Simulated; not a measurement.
# Mo3C2: one candidate structure, part 3 of 3

Aim: relax Mo3C2 from this start, La2O3 type (P321, No. 150), and see where it ends.

DFT PBE, scalar-relativistic, plane waves, PAW. The steps go on from the part before.

## Step 5: Full relaxation

File input.yaml:

```yaml
crystal:
  lattice:
    - [4.9402580736, 0.0, 0.0]
    - [-2.4701290368, 4.278388993, 0.0]
    - [0.0, 0.0, 2.8590452074]
  atoms:
    - { symbol: Mo, position: [0.3324822055, 0.3324822055, 0.5] }
    - { symbol: Mo, position: [0.6675177945, 0.0, 0.5] }
    - { symbol: Mo, position: [0.0, 0.6675177945, 0.5] }
    - { symbol: C, position: [0.3333333333, 0.6666666667, 0.0] }
    - { symbol: C, position: [0.6666666667, 0.3333333333, 0.0] }
basis:
  ecutwfc: 420
kpoints:
  mp_grid: { grid: [12, 12, 14] }
hamiltonian:
  xc: pbe
scf:
  occupations: { method: gaussian, width: 0.1 }
output:
  forces: true
  stress: true
  eigenvalues: true
relax:
  adjacent_minimum: "off"
  f_tol: 0.01
  max_steps: 80
  cell: { stress_tol: 0.05 }
```

On the command line:

```sh
$ dft run input.yaml --threads 1 --pin off --max-ram 2560MiB --backend cpu --events-out ev --progress --plain --runs-dir out
```

Standard output:

```text
Warning: RAYON_NUM_THREADS=1 ignored (pool sized by the plan → 1); use --threads N
Engine: dft, aarch64-unknown-linux-gnu
Pseudopotentials: kind: paw
Pseudopotential: Mo, paw, valence charge 14, recommended cutoff 420 eV (normal), Mo.paw
Pseudopotential: C, paw, valence charge 4, recommended cutoff 420 eV (normal), C.paw
Functional definition: PBE
  parameter kappa = 0.804
  parameter beta = 0.06672455060314922
  exchange = pbe_x(kappa = kappa, mu = beta*pi^2/3)
  correlation = pbe_c(beta = beta)
Crystal: 5 atoms, lattice volume = 60.430 Å³
Basis set: ecut = 420 eV, 1155 PW (Γ), exchange–correlation on 72×72×40 points (8 copies of the dense FFT grid, shifted against one another)
Bands: 30, of which v1, the nominal top of the filled ones, is band 25 counted from 1 (24 counted from 0)
Symmetry: 12 space group operations
Space group: P-62m (ITA 189), of the structure as read, at distance tolerance 3.9e-5 Å
k-points: 152 of 2016 (time reversal used)
Non-local potential: Mo, projectors of the file, l = 0: 3, l = 1: 2, l = 2: 2, l = 3: 1
Non-local potential: C, projectors of the file, l = 0: 2, l = 1: 2, l = 2: 1
PAW form: soft (Blöchl's): semilocal exchange-correlation on the pseudo side does not see the compensation charge
PAW one-centre angular grid: Mo, 590 points (default); XC on 64 Gauss nodes
PAW one-centre angular grid: C, 110 points (default); XC on 64 Gauss nodes
Initial density: superposition of atomic densities (neutral atoms: chi_scale 0, normalization atom), corrected by the library's trained network
Initial wavefunctions: pseudopotential atomic-orbital guess
Functional: x = pbe(κ = 0.804, μ = 0.2195149727645171), c = pbe(β = 0.06672455060314922)
SCF iter   1: F=—  HF=-15368.621219 eV  |F-HF|=—  |Δ(HF+E_count)|=         —  Δρ=1.03e-2  dr2=3.19e-2  ethr=1.77e-3  ⟨swp⟩=5.0  Hψ=17605  notcnv=0
preconditioner: auto → Kerker (q_TF=auto, 2.643 Å⁻¹)  [metal: Δε(μ)=0.014 eV  Ē_g=6.013 eV  σ=0.100 eV  W_gap=0.08  n_scr=26 (ndim 8)  ℏωp=24.4 eV  f_vac=0.000  D(μ)=4.37/eV (n_scr^D=44)]
SCF iter   2: F=—  HF=-15368.621514 eV  |F-HF|=—  |Δ(HF+E_count)|=   2.96e-4  Δρ=5.83e-3  dr2=9.33e-3  ethr=6.39e-5  ⟨swp⟩=1.2  Hψ=5802  notcnv=0
SCF iter   3: F=—  HF=-15368.622112 eV  |F-HF|=—  |Δ(HF+E_count)|=   5.97e-4  Δρ=8.98e-4  dr2=4.01e-4  ethr=1.87e-5  ⟨swp⟩=2.5  Hψ=6321  notcnv=0
SCF iter   4: F=—  HF=-15368.622085 eV  |F-HF|=—  |Δ(HF+E_count)|=   2.69e-5  Δρ=2.13e-4  dr2=2.33e-5  ethr=8.02e-7  ⟨swp⟩=2.2  Hψ=6486  notcnv=0
SCF iter   5: F=—  HF=-15368.622114 eV  |F-HF|=—  |Δ(HF+E_count)|=   2.93e-5  Δρ=4.10e-5  dr2=1.03e-6  ethr=4.67e-8  ⟨swp⟩=2.3  Hψ=6438  notcnv=0
SCF iter   6: F=-15368.622114 eV  HF=-15368.622114 eV  |F-HF|=8.49e-9  |Δ(HF+E_count)|=   1.16e-7  Δρ=8.71e-6  dr2=4.78e-8  ethr=2.00e-10  ⟨swp⟩=6.0  Hψ=18970  notcnv=0
SCF 1 converged in 6 iterations: F = -15368.622114 eV  dr2 = 4.78e-8
relax step   1: F+E_penalty+E_count = -15368.62211439 eV  Δ(F+E_penalty+E_count) = +0.000e0 eV  max|allowed force component| = 1.091e-1 eV/Å  Δτ_max = 0.0000 Å  P = -0.277 GPa  Ω = 60.430 Å³  (6 SCF iters, dr2 threshold 1.00e-7 eV, accepted)
Crystal: 5 atoms, lattice volume = 60.568 Å³
Basis set: ecut = 420 eV, 1179 PW (Γ), exchange–correlation on 72×72×40 points (8 copies of the dense FFT grid, shifted against one another)
Initial density: handed on by an earlier stage of this run
Initial wavefunctions: those handed on with the density
iter 1 solved again at ethr=2.86e-6 eV; its pass at ethr=3.10e-3 eV (dr2=1.43e-3 eV) is discarded
SCF iter   1: F=—  HF=-15368.622719 eV  |F-HF|=—  |Δ(HF+E_count)|=         —  Δρ=1.82e-3  dr2=1.38e-3  ethr=2.86e-6  ⟨swp⟩=2.0  Hψ=22873  notcnv=0
preconditioner: auto → Kerker (q_TF=auto, 2.642 Å⁻¹)  [metal: Δε(μ)=0.006 eV  Ē_g=6.038 eV  σ=0.100 eV  W_gap=0.03  n_scr=26 (ndim 8)  ℏωp=24.3 eV  f_vac=0.000  D(μ)=4.20/eV (n_scr^D=44)]
SCF iter   2: F=—  HF=-15368.622584 eV  |F-HF|=—  |Δ(HF+E_count)|=   1.35e-4  Δρ=9.97e-4  dr2=4.02e-4  ethr=2.76e-6  ⟨swp⟩=1.1  Hψ=4580  notcnv=0
SCF iter   3: F=—  HF=-15368.622565 eV  |F-HF|=—  |Δ(HF+E_count)|=   1.91e-5  Δρ=2.09e-4  dr2=4.33e-5  ethr=8.04e-7  ⟨swp⟩=2.1  Hψ=5348  notcnv=0
SCF iter   4: F=—  HF=-15368.622557 eV  |F-HF|=—  |Δ(HF+E_count)|=   8.32e-6  Δρ=5.99e-5  dr2=3.21e-6  ethr=8.66e-8  ⟨swp⟩=2.0  Hψ=6220  notcnv=0
iter 5 did not close the SCF: its close was put off for the readings that it lacked (scf_convergence_deferred on its scf_iter line)
SCF iter   5: F=-15368.622556 eV  HF=-15368.622556 eV  |F-HF|=5.71e-8  |Δ(HF+E_count)|=   8.98e-7  Δρ=1.73e-5  dr2=1.69e-7  ethr=6.42e-9  ⟨swp⟩=2.0  Hψ=6373  notcnv=0
SCF iter   6: F=-15368.622556 eV  HF=-15368.622556 eV  |F-HF|=2.88e-9  |Δ(HF+E_count)|=   2.92e-8  Δρ=3.92e-6  dr2=1.06e-8  ethr=3.39e-10  ⟨swp⟩=2.4  Hψ=16869  notcnv=0
SCF 2 converged in 6 iterations: F = -15368.622556 eV  dr2 = 1.06e-8
relax step   2: F+E_penalty+E_count = -15368.62255583 eV  Δ(F+E_penalty+E_count) = -4.414e-4 eV  max|allowed force component| = 3.932e-2 eV/Å  Δτ_max = 0.0103 Å  P = -0.221 GPa  Ω = 60.568 Å³  energy of the carried Pulay correction = -1.695e-4 eV  (6 SCF iters, dr2 threshold 5.00e-7 eV, accepted)
Crystal: 5 atoms, lattice volume = 60.453 Å³
iter 1 solved again at ethr=2.45e-7 eV; its pass at ethr=3.10e-3 eV (dr2=1.23e-4 eV) is discarded
SCF iter   1: F=—  HF=-15368.623295 eV  |F-HF|=—  |Δ(HF+E_count)|=         —  Δρ=5.44e-4  dr2=1.39e-4  ethr=2.45e-7  ⟨swp⟩=3.1  Hψ=24453  notcnv=0
preconditioner: auto → Kerker (q_TF=auto, 2.643 Å⁻¹)  [metal: Δε(μ)=0.005 eV  Ē_g=6.044 eV  σ=0.100 eV  W_gap=0.03  n_scr=26 (ndim 8)  ℏωp=24.4 eV  f_vac=0.000  D(μ)=4.18/eV (n_scr^D=44)]
SCF iter   2: F=—  HF=-15368.623305 eV  |F-HF|=—  |Δ(HF+E_count)|=   9.67e-6  Δρ=3.05e-4  dr2=4.23e-5  ethr=2.45e-7  ⟨swp⟩=2.0  Hψ=5465  notcnv=0
SCF iter   3: F=—  HF=-15368.623297 eV  |F-HF|=—  |Δ(HF+E_count)|=   8.02e-6  Δρ=5.72e-5  dr2=2.44e-6  ethr=8.46e-8  ⟨swp⟩=2.4  Hψ=6277  notcnv=0
iter 4 did not close the SCF: its close was put off for the readings that it lacked (scf_convergence_deferred on its scf_iter line)
SCF iter   4: F=-15368.623296 eV  HF=-15368.623296 eV  |F-HF|=9.22e-8  |Δ(HF+E_count)|=   5.56e-7  Δρ=1.39e-5  dr2=1.68e-7  ethr=4.87e-9  ⟨swp⟩=2.1  Hψ=6244  notcnv=0
iter 5 did not close the SCF: its close was put off for the readings that it lacked (scf_convergence_deferred on its scf_iter line)
SCF iter   5: F=-15368.623296 eV  HF=-15368.623296 eV  |F-HF|=3.15e-9  |Δ(HF+E_count)|=   3.18e-8  Δρ=3.20e-6  dr2=7.90e-9  ethr=3.36e-10  ⟨swp⟩=2.0  Hψ=6189  notcnv=0
SCF iter   6: F=-15368.623296 eV  HF=-15368.623296 eV  |F-HF|=1.38e-10  |Δ(HF+E_count)|=   1.56e-9  Δρ=8.00e-7  dr2=3.92e-10  ethr=1.58e-11  ⟨swp⟩=1.6  Hψ=12020  notcnv=0
SCF 3 converged in 6 iterations: F = -15368.623296 eV  dr2 = 3.92e-10
relax step   3: F+E_penalty+E_count = -15368.62329606 eV  Δ(F+E_penalty+E_count) = -7.402e-4 eV  max|allowed force component| = 4.547e-3 eV/Å  Δτ_max = 0.0027 Å  P = +0.157 GPa  Ω = 60.453 Å³  energy of the carried Pulay correction = -2.890e-5 eV  (6 SCF iters, dr2 threshold 5.00e-7 eV, accepted)
Crystal: 5 atoms, lattice volume = 60.496 Å³
iter 1 solved again at ethr=4.02e-8 eV; its pass at ethr=3.10e-3 eV (dr2=2.01e-5 eV) is discarded
SCF iter   1: F=—  HF=-15368.623234 eV  |F-HF|=—  |Δ(HF+E_count)|=         —  Δρ=1.42e-4  dr2=1.82e-5  ethr=4.02e-8  ⟨swp⟩=2.1  Hψ=22571  notcnv=0
preconditioner: auto → Kerker (q_TF=auto, 2.643 Å⁻¹)  [metal: Δε(μ)=0.005 eV  Ē_g=6.039 eV  σ=0.100 eV  W_gap=0.03  n_scr=26 (ndim 8)  ℏωp=24.3 eV  f_vac=0.000  D(μ)=4.17/eV (n_scr^D=44)]
SCF iter   2: F=—  HF=-15368.623259 eV  |F-HF|=—  |Δ(HF+E_count)|=   2.55e-5  Δρ=5.43e-5  dr2=2.72e-6  ethr=3.65e-8  ⟨swp⟩=2.0  Hψ=5937  notcnv=0
SCF iter   3: F=—  HF=-15368.623259 eV  |F-HF|=—  |Δ(HF+E_count)|=   5.15e-7  Δρ=1.23e-5  dr2=1.06e-7  ethr=5.45e-9  ⟨swp⟩=2.0  Hψ=6251  notcnv=0
iter 4 did not close the SCF: its close was put off for the readings that it lacked (scf_convergence_deferred on its scf_iter line)
SCF iter   4: F=-15368.623259 eV  HF=-15368.623259 eV  |F-HF|=1.63e-9  |Δ(HF+E_count)|=   1.74e-8  Δρ=2.16e-6  dr2=3.92e-9  ethr=2.12e-10  ⟨swp⟩=2.0  Hψ=6129  notcnv=0
iter 5 did not close the SCF: its close was put off for the readings that it lacked (scf_convergence_deferred on its scf_iter line)
SCF iter   5: F=-15368.623259 eV  HF=-15368.623259 eV  |F-HF|=6.91e-11  |Δ(HF+E_count)|=  8.91e-10  Δρ=5.18e-7  dr2=2.04e-10  ethr=7.83e-12  ⟨swp⟩=2.1  Hψ=6164  notcnv=0
SCF iter   6: F=-15368.623259 eV  HF=-15368.623259 eV  |F-HF|=3.64e-12  |Δ(HF+E_count)|=  1.82e-11  Δρ=1.46e-7  dr2=1.49e-11  ethr=1.00e-12  ⟨swp⟩=1.0  Hψ=11338  notcnv=0
SCF 4 converged in 6 iterations: F = -15368.623259 eV  dr2 = 1.49e-11
relax step   4: F+E_penalty+E_count = -15368.62325887 eV  Δ(F+E_penalty+E_count) = +3.719e-5 eV  max|allowed force component| = 8.310e-4 eV/Å  Δτ_max = 0.0001 Å  P = -0.038 GPa  Ω = 60.496 Å³  energy of the carried Pulay correction = -8.079e-5 eV  (6 SCF iters, dr2 threshold 6.49e-8 eV, accepted)
Initial wavefunctions: pseudopotential atomic-orbital guess (no wavefunctions were taken with the density)
iter 1 solved again at ethr=8.44e-8 eV; its pass at ethr=3.10e-3 eV (dr2=4.22e-5 eV) is discarded
SCF iter   1: F=—  HF=-15368.623318 eV  |F-HF|=—  |Δ(HF+E_count)|=         —  Δρ=4.90e-6  dr2=3.43e-9  ethr=8.44e-8  ⟨swp⟩=4.0  Hψ=30106  notcnv=0
eigensolver tolerance schedule: the retry pair's looser diagonalisation over-reported the residual by 12285.43 of it (diagonalisation noise at 0.50 of the residual, at the tolerance the schedule requests for it); recorded, not acted on — ethr = c·dr2/N_el stays at c = 1.0e-1
preconditioner: auto → Kerker (q_TF=auto, 2.643 Å⁻¹)  [metal: Δε(μ)=0.005 eV  Ē_g=6.040 eV  σ=0.100 eV  W_gap=0.03  n_scr=26 (ndim 8)  ℏωp=24.3 eV  f_vac=0.000  D(μ)=4.17/eV (n_scr^D=44)]
SCF iter   2: F=—  HF=-15368.623347 eV  |F-HF|=—  |Δ(HF+E_count)|=   2.87e-5  Δρ=2.40e-6  dr2=4.70e-10  ethr=6.87e-12  ⟨swp⟩=3.1  Hψ=10731  notcnv=0
SCF iter   3: F=—  HF=-15368.623347 eV  |F-HF|=—  |Δ(HF+E_count)|=  6.93e-10  Δρ=7.98e-7  dr2=5.20e-11  ethr=1.00e-12  ⟨swp⟩=2.5  Hψ=6201  notcnv=0
iter 4 did not close the SCF: its close was put off for the readings that it lacked (scf_convergence_deferred on its scf_iter line)
SCF iter   4: F=-15368.623347 eV  HF=-15368.623347 eV  |F-HF|=7.28e-12  |Δ(HF+E_count)|=  9.46e-11  Δρ=3.99e-8  dr2=7.62e-13  ethr=1.00e-12  ⟨swp⟩=1.0  Hψ=4560  notcnv=0
iter 5 did not close the SCF: its close was put off for the readings that it lacked (scf_convergence_deferred on its scf_iter line)
SCF iter   5: F=-15368.623347 eV  HF=-15368.623347 eV  |F-HF|=0.00e0  |Δ(HF+E_count)|=  3.64e-12  Δρ=7.67e-9  dr2=4.96e-14  ethr=1.00e-12  ⟨swp⟩=1.0  Hψ=4560  notcnv=0
iter 6 did not close the SCF: its close was put off for the readings that it lacked (scf_convergence_deferred on its scf_iter line)
SCF iter   6: F=-15368.623347 eV  HF=-15368.623347 eV  |F-HF|=3.64e-12  |Δ(HF+E_count)|=  3.64e-12  Δρ=2.57e-9  dr2=6.94e-15  ethr=1.00e-12  ⟨swp⟩=1.0  Hψ=4560  notcnv=0
iter 7 did not close the SCF: its close was put off for the readings that it lacked (scf_convergence_deferred on its scf_iter line)
SCF iter   7: F=-15368.623347 eV  HF=-15368.623347 eV  |F-HF|=3.64e-12  |Δ(HF+E_count)|=  1.09e-11  Δρ=7.48e-10  dr2=2.44e-16  ethr=1.00e-12  ⟨swp⟩=1.0  Hψ=4560  notcnv=0
SCF iter   8: F=-15368.623347 eV  HF=-15368.623347 eV  |F-HF|=1.82e-12  |Δ(HF+E_count)|=  3.64e-12  Δρ=1.78e-10  dr2=2.36e-17  ethr=1.00e-12  ⟨swp⟩=1.1  Hψ=9755  notcnv=0
SCF 5 converged in 8 iterations: F = -15368.623347 eV  dr2 = 2.36e-17
relax step   5: F+E_penalty+E_count = -15368.62334684 eV  Δ(F+E_penalty+E_count) = -8.797e-5 eV  max|allowed force component| = 8.396e-4 eV/Å  Δτ_max = 0.0000 Å  P = -0.036 GPa  Ω = 60.496 Å³  stress off target by 4.72e-2 GPa  SCF on the basis re-selected at this cell (its energy is not comparable with the rows above)  (8 SCF iters)
basis re-selected at this cell: Δ(F+E_penalty+E_count) = -8.797e-5 eV, ΔP = +0.002 GPa vs the last step (what re-selecting the basis moved, of the pressure what is left beyond the Pulay correction that the steps carried, after the strain that the cell walked since its last selection, with what the two solves' SCF thresholds leave and, on support functions, any second-order correction that the steps lacked; it is no measure of the basis error at this ecutwfc). This SCF's stress stands 4.72e-2 GPa from its target on what of the cell is left free (relax.cell.stress_tol is 5.00e-2 GPa) and its largest allowed force component is 8.40e-4 eV/Å (relax.f_tol is 1.00e-2 eV/Å): within both
SCF converged after 8 iterations
Free energy (F): -15368.623347 eV
Harris-Foulkes:  -15368.623347 eV  (|F-HF|=1.82e-12)
Internal energy: -15368.602504 eV  (E = F + TS)
E sigma→0 (E₀):  -15368.612926 eV
Entropy (-TS):   -0.020843 eV (-4.169 meV/atom)
Fermi energy:    18.772416 eV
--- Per-component energies (eV) ---
  E_band       = -184.985116
  E_kinetic    = 1501.173693
  E_local      = -2761.095010  (includes V_loc(G=0)·N_el)
  E_nonlocal   = 480.367700
  E_hartree    = 922.456008
  E_xc         = -647.191007
  E_vxc        = -807.128892  (∫ρ·V_xc dr)
  E_paw        = -9800.835435  (= ΣΔE_a)
  E_vpaw       = -443.214777  (= ΣTr[D̂ρ^β])
  E_aug_tail   = 0.000153  (compensation charges beyond the density's cutoff)
  E_ewald      = -5063.478608
  E_smearing   = -0.020843  (= −TS)
  E_closure    = -0.000000  (closes the sum)
  Σ components = -15368.623347   (vs F -15368.623347, Δ=0.00e0)
--- Forces (eV/Å), atoms counted from 1 ---
  atom   1  Mo     0.00041981     0.00072713     0.00000000
  atom   2  Mo    -0.00083961     0.00000000     0.00000000
  atom   3  Mo     0.00041981    -0.00072713     0.00000000
  atom   4  C     -0.00000000     0.00000000     0.00000000
  atom   5  C     -0.00000000    -0.00000000     0.00000000
  max |Σ_I F_I| component: 1.85e-16 eV/Å
--- Stress (GPa, compression-positive) ---
       -0.047197       0.000000       0.000000
       -0.000000      -0.047197       0.000000
        0.000000       0.000000      -0.015040
  P = ⅓ Tr σ = -0.0365 GPa (-0.365 kbar)
--- Band table (eV; the first three rows and the last of 152) ---
  k-point 0: bands = ["-42.5748", "-42.4152", "-42.4152", "-16.9147", "-16.8004", "-16.8004", "-16.7837", "-16.4124", "-16.2564", "-16.2564", "-16.1259", "-16.1259", "5.7769", "8.5376", "13.3101", "13.3101", "14.4970", "14.7227", "14.7865", "14.7865", "15.6151", "16.3662", "16.8522", "16.8522", "18.7287", "18.7287", "19.9604", "19.9604", "21.0088", "21.0088"]
  k-point 1: bands = ["-42.5713", "-42.4119", "-42.4119", "-16.9092", "-16.7956", "-16.7956", "-16.7796", "-16.4500", "-16.2897", "-16.2897", "-16.1228", "-16.1228", "5.8683", "8.4982", "13.4155", "13.4155", "14.4090", "14.6084", "14.7158", "14.7158", "15.6229", "16.3746", "16.9069", "16.9069", "18.4143", "18.4143", "20.4381", "20.4381", "20.7623", "20.7623"]
  k-point 2: bands = ["-42.5613", "-42.4026", "-42.4026", "-16.8935", "-16.7822", "-16.7822", "-16.7684", "-16.5538", "-16.3818", "-16.3818", "-16.1142", "-16.1142", "6.1298", "8.3847", "13.5770", "13.5770", "14.0743", "14.3342", "14.6546", "14.6546", "15.7145", "16.4496", "17.0779", "17.0779", "18.0471", "18.0471", "20.2614", "20.2614", "21.1927", "21.1927"]
  k-point 151: bands = ["-42.4015", "-42.4015", "-42.3962", "-16.9919", "-16.9919", "-16.9599", "-16.8099", "-16.8099", "-16.7208", "-16.2476", "-16.2183", "-16.2183", "7.5815", "7.5815", "12.5716", "12.5716", "13.1669", "14.7764", "14.9006", "14.9006", "15.4623", "17.7023", "17.7023", "17.7906", "19.1634", "19.1634", "19.5000", "20.5970", "20.7928", "20.7928"]
--- Relaxed structure (4 steps of the walk, 4 accepted, 1 SCFs on fresh bases) ---
  F+E_penalty+E_count = -15368.62334684 eV   max|allowed force component| = 8.396e-4 eV/Å   (the final SCF, on the basis selected at the relaxed cell)
  cell:  # Å, volume = 60.4957 Å³
    - [4.941801100662578, 0.0, 0.0]
    - [-2.470900550331289, 4.2797252936236925, 0.0]
    - [0.0, 0.0, 2.860378833362318]
  atoms:
    - { symbol: Mo, position: [0.33404894862701373, 0.3340489486270138, 0.49999999999999994] }
    - { symbol: Mo, position: [0.6659510513729863, -8.109236812348365e-20, 0.49999999999999994] }
    - { symbol: Mo, position: [0.0, 0.6659510513729863, 0.49999999999999994] }
    - { symbol: C, position: [0.3333333333333333, 0.6666666666666667, 0.0] }
    - { symbol: C, position: [0.6666666666666667, 0.3333333333333333, 0.0] }
```

Wall time 2 min (1 thread of Arm Neoverse V2, shared host); peak memory 0.53 GiB.

Relaxation path:

```
step  energy from step 1 (eV/cell)  largest force component (eV/Å)  pressure (GPa)  volume (Å³)
   1                        0.0000                          0.1091           -0.28        60.43
   2                       -0.0004                          0.0393           -0.22        60.57
   3                       -0.0012                          0.0045            0.16        60.45
   4                       -0.0011                          0.0008           -0.04        60.50
   5                       -0.0012                          0.0008           -0.04        60.50
```

Step 1 is the start. Step 5 repeats the geometry before it on a plane-wave basis chosen anew for that cell, so its energy need not be comparable with the rows above.

|  | before | after | change |
| --- | --- | --- | --- |
| a (Å) | 4.940 | 4.942 | 0.0 % |
| b (Å) | 4.940 | 4.942 | 0.0 % |
| c (Å) | 2.859 | 2.860 | 0.0 % |
| volume (Å³/atom) | 12.09 | 12.10 | +0.1 % |
| shortest distance (Å) | 2.182 | 2.180 | -0.1 % |
| space group (0.01 Å) | P-62m | P-62m | same |

The run keeps the 12 symmetry operations of the start, so it could not have lowered the symmetry.

## Step 6: Variant: xc_grid 1

File input.yaml:

```yaml
crystal:
  lattice:
    - [4.9418011007, 0.0, 0.0]
    - [-2.4709005503, 4.2797252936, 0.0]
    - [0.0, 0.0, 2.8603788334]
  atoms:
    - { symbol: Mo, position: [0.3340489486, 0.3340489486, 0.5] }
    - { symbol: Mo, position: [0.6659510514, 0.0, 0.5] }
    - { symbol: Mo, position: [0.0, 0.6659510514, 0.5] }
    - { symbol: C, position: [0.3333333333, 0.6666666667, 0.0] }
    - { symbol: C, position: [0.6666666667, 0.3333333333, 0.0] }
basis:
  ecutwfc: 420
  xc_grid: 1
kpoints:
  mp_grid: { grid: [12, 12, 14] }
hamiltonian:
  xc: pbe
scf:
  occupations: { method: gaussian, width: 0.1 }
output:
  forces: true
  eigenvalues: true
  stress: true
```

On the command line:

```sh
$ dft run input.yaml --threads 1 --pin off --max-ram 2560MiB --backend cpu --events-out ev --progress --plain --runs-dir out
```

Standard output, cut to the lines that bear on the results:

```text
Warning: RAYON_NUM_THREADS=1 ignored (pool sized by the plan → 1); use --threads N
[...]
[... 4 set-up lines as earlier in the session ...]
[...]
Crystal: 5 atoms, lattice volume = 60.496 Å³
Basis set: ecut = 420 eV, 1155 PW (Γ)
[...]
  atom   2  Mo    -0.00080228     0.00000000     0.00000000
  atom   3  Mo     0.00040114    -0.00069479     0.00000000
  atom   4  C      0.00000000    -0.00000000     0.00000000
  atom   5  C      0.00000000    -0.00000000     0.00000000
[...]
--- Stress (GPa, compression-positive) ---
       -0.046837       0.000000       0.000000
        0.000000      -0.046837       0.000000
        0.000000       0.000000      -0.015267
  P = ⅓ Tr σ = -0.0363 GPa (-0.363 kbar)
--- Band table (eV; the first three rows and the last of 152) ---
[...]
```

Run time: 19 s. Hardware: 1 thread of Arm Neoverse V2, shared host; peak memory 0.49 GiB.

```
    run     ending  energy change  pressure (GPa)  gap (eV)  force (eV/Å)  cycles   time
 step 5  converged              0             0.0      0.00          0.00       -  2 min
variant  converged   0.0 meV/atom             0.0      0.00          0.00       6   19 s
```

Changing the numerical grids leaves the energy as it was (0.0 meV/atom).

## Step 7: Results

The summary covers parts 1 to 3. Changes of volume or cell count from the first structure of part 1.

Formation energies count from the elements, computed with the same settings in runs not shown here.

| quantity | value |
| --- | --- |
| cell | a = 4.942 Å, b = 4.942 Å, c = 2.860 Å, α = 90.00°, β = 90.00°, γ = 120.00° |
| space group | P-62m (No. 189) |
| volume | 12.10 Å³/atom |
| gap on the mesh | none (metal) |
| formation energy from the elements | +0.269 eV/atom |

The structure ended in another space group than at the start: P321 to P-62m. The formation energy of +0.27 eV/atom is positive, so the elements lie lower than this structure; another structure of the compound can lie lower. Where forces pass 15 eV/Å atoms stand far too close, the PAW spheres overlap strongly and those numbers are rough.
